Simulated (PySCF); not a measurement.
# Solver options tried on H2O3Sn

Aim: find out which solver settings change the answer for H2O3Sn.

The runs use PySCF 2.14.0; each script names its method and basis.

## Step 1: The system as given

H2O3Sn: 6 atoms, charge 0, spin multiplicity 1.

Bond lengths: Sn1–O2 1.838 Å, Sn1–O3 1.960 Å, Sn1–O4 1.974 Å, O3–H5 0.968 Å, O4–H6 0.966 Å. Angles: O2–Sn1–O3 132.6°, O2–Sn1–O4 130.0°, O3–Sn1–O4 97.3°, Sn1–O3–H5 109.1°, Sn1–O4–H6 112.1°.

## Step 2: The run that the others are compared with

The input, input.py:

```python
from pyscf import gto, scf, mcscf

mol = gto.M(
    atom='Sn 0.0766 -0.0006 -0.0488; O 1.4353 0.0386 -1.286; O 0.0569 -0.2588 1.8939; O -1.8706 0.2135 -0.2949; H -0.8571 -0.216 2.2096; H -2.1057 0.3593 -1.2206',
    basis='crenbl',
    ecp={'Sn': 'crenbl', 'O': 'crenbl'},
    charge=0,
    spin=0,
    symmetry=True,
    verbose=4,
)
mf = scf.RHF(mol)
mf.kernel()
mc = mcscf.CASCI(mf, 6, 4)
mc.kernel()
mc.analyze()
mf.dip_moment()
print('orbital energies (hartree):', mf.mo_energy[..., max(0, mol.nelec[1]-3):mol.nelec[0]+3].round(4))
```

Launch:

```bash
> OMP_NUM_THREADS=1 python input.py
```

Its log is not repeated here.

In short: E(SCF) = -116.236329 Eh, 12 cycles, E(CAS) − E(SCF) = -0.00762 Eh, μ = 3.76 D (of the SCF density).

## Step 3: Smearing width 0.005 hartree

Edit 1 changes smearing width: none → 0.005 hartree; step after the SCF: casci → none.

Edit input.py of step 2 so:

```diff
@@ -1,2 +1,2 @@
-from pyscf import gto, scf, mcscf
+from pyscf import gto, scf
 
@@ -12,6 +12,4 @@
 mf = scf.RHF(mol)
+mf = scf.addons.smearing_(mf, sigma=0.005, method='fermi')
 mf.kernel()
-mc = mcscf.CASCI(mf, 6, 4)
-mc.kernel()
-mc.analyze()
 mf.dip_moment()
```

Launch:

```bash
> OMP_NUM_THREADS=1 python input.py
```

The program printed:

```text
PySCF version 2.14.0

[INPUT] verbose = 4
[INPUT] num. atoms = 6
[INPUT] num. electrons = 34
[INPUT] charge = 0
[INPUT] spin (= nelec alpha-beta = 2S) = 0
[INPUT] symmetry True subgroup None
[INPUT] Mole.unit = angstrom
[INPUT] Symbol           X                Y                Z      unit          X                Y                Z       unit  Magmom
[INPUT]  1 Sn     0.076600000000  -0.000600000000  -0.048800000000 AA    0.144753021142  -0.001133835675  -0.092218634879 Bohr   0.0
[INPUT]  2 O      1.435300000000   0.038600000000  -1.286000000000 AA    2.712323906588   0.072943428408  -2.430187796191 Bohr   0.0
[INPUT]  3 O      0.056900000000  -0.258800000000   1.893900000000 AA    0.107525416488  -0.489061121037   3.578952307314 Bohr   0.0
[INPUT]  4 O     -1.870600000000   0.213500000000  -0.294900000000 AA   -3.534921688611   0.403456527595  -0.557280234134 Bohr   0.0
[INPUT]  5 H     -0.857100000000  -0.216000000000   2.209600000000 AA   -1.619684261365  -0.408180842906   4.175538844839 Bohr   0.0
[INPUT]  6 H     -2.105700000000   0.359300000000  -1.220600000000 AA   -3.979196300497   0.678978596556  -2.306599707644 Bohr   0.0

nuclear repulsion = 103.143694562033
point group symmetry = C1
symmetry origin: [0. 0. 0.]
symmetry axis x: [1. 0. 0.]
symmetry axis y: [0. 1. 0.]
symmetry axis z: [0. 0. 1.]
num. orbitals of irrep A = 88
number of shells = 42
number of NR pGTOs = 88
number of NR cGTOs = 88
basis = crenbl
ecp = {'Sn': 'crenbl', 'O': 'crenbl'}

******** <class 'pyscf.scf.smearing.SmearingRHF'> ********
method = SmearingRHF
initial guess = minao
damping factor = 0
level_shift factor = 0
DIIS = <class 'pyscf.scf.diis.CDIIS'>
diis_start_cycle = 1
diis_space = 8
diis_damp = 0
SCF conv_tol = 1e-09
SCF conv_tol_grad = None
SCF max_cycles = 50
direct_scf = True
direct_scf_tol = 1e-13
Set gradient conv threshold to 3.16228e-05
Initial guess from minao.
init E= -99.6662912917347
    sigma = 0.005  Optimized mu = -0.594212554744  entropy = 4.29293833918e-10
    Total E(T) = -115.944732852635  Free energy = -115.944732852637  E0 = -115.944732852636
cycle= 1 E= -115.944732852635  delta_E= -16.3  |g|= 1.38  |ddm|= 8.27
    sigma = 0.005  Optimized mu = -0.0900532084702  entropy = 3.97264085779e-13
    Total E(T) = -116.151071197377  Free energy = -116.151071197377  E0 = -116.151071197377
cycle= 2 E= -116.151071197377  delta_E= -0.206  |g|= 0.781  |ddm|= 1.94
    sigma = 0.005  Optimized mu = -0.186382939295  entropy = -0
    Total E(T) = -116.222396925715  Free energy = -116.222396925715  E0 = -116.222396925715
cycle= 3 E= -116.222396925715  delta_E= -0.0713  |g|= 0.399  |ddm|= 0.872
    sigma = 0.005  Optimized mu = -0.211513883515  entropy = -0
    Total E(T) = -116.235454131243  Free energy = -116.235454131243  E0 = -116.235454131243
cycle= 4 E= -116.235454131243  delta_E= -0.0131  |g|= 0.0835  |ddm|= 0.418
    sigma = 0.005  Optimized mu = -0.207597892161  entropy = -0
    Total E(T) = -116.236111793536  Free energy = -116.236111793536  E0 = -116.236111793536
cycle= 5 E= -116.236111793536  delta_E= -0.000658  |g|= 0.0155  |ddm|= 0.0521
    sigma = 0.005  Optimized mu = -0.207788856825  entropy = -0
    Total E(T) = -116.236239121101  Free energy = -116.236239121101  E0 = -116.236239121101
cycle= 6 E= -116.236239121101  delta_E= -0.000127  |g|= 0.00992  |ddm|= 0.0338
    sigma = 0.005  Optimized mu = -0.20741374255  entropy = -0
    Total E(T) = -116.236308325308  Free energy = -116.236308325308  E0 = -116.236308325308
cycle= 7 E= -116.236308325308  delta_E= -6.92e-05  |g|= 0.00208  |ddm|= 0.0394
    sigma = 0.005  Optimized mu = -0.207140496514  entropy = -0
    Total E(T) = -116.236328163983  Free energy = -116.236328163983  E0 = -116.236328163983
cycle= 8 E= -116.236328163983  delta_E= -1.98e-05  |g|= 0.000497  |ddm|= 0.0314
    sigma = 0.005  Optimized mu = -0.207020149738  entropy = -0
    Total E(T) = -116.236329268016  Free energy = -116.236329268016  E0 = -116.236329268016
cycle= 9 E= -116.236329268016  delta_E= -1.1e-06  |g|= 0.000169  |ddm|= 0.00645
    sigma = 0.005  Optimized mu = -0.207008183178  entropy = -0
    Total E(T) = -116.236329371806  Free energy = -116.236329371806  E0 = -116.236329371806
cycle= 10 E= -116.236329371806  delta_E= -1.04e-07  |g|= 6.17e-05  |ddm|= 0.0017
    sigma = 0.005  Optimized mu = -0.207003926997  entropy = -0
    Total E(T) = -116.236329380138  Free energy = -116.236329380138  E0 = -116.236329380138
cycle= 11 E= -116.236329380138  delta_E= -8.33e-09  |g|= 2.63e-05  |ddm|= 0.000316
    sigma = 0.005  Optimized mu = -0.207007753023  entropy = -0
    Total E(T) = -116.236329381072  Free energy = -116.236329381072  E0 = -116.236329381072
cycle= 12 E= -116.236329381072  delta_E= -9.34e-10  |g|= 1.61e-05  |ddm|= 8.9e-05
    sigma = 0.005  Optimized mu = -0.207006636968  entropy = -0
    Total E(T) = -116.236329381219  Free energy = -116.236329381219  E0 = -116.236329381219
Extra cycle  E= -116.236329381219  delta_E= -1.48e-10  |g|= 1.53e-05  |ddm|= 2.82e-05
converged SCF energy = -116.236329381219
Dipole moment(X, Y, Z, Debye): -3.73095,  0.30234,  0.33495
orbital energies (hartree): [-0.4634 -0.4489 -0.4468  0.0304  0.0397  0.1136]
```

Wall time 2.1 s (1 thread of Arm Neoverse N1, shared host).

Result: E(SCF) = -116.236329 Eh (no change), 12 cycles, μ = 3.76 D.

The energy is that at the smeared occupations, without the entropy term.

[end of part 1 of 4]
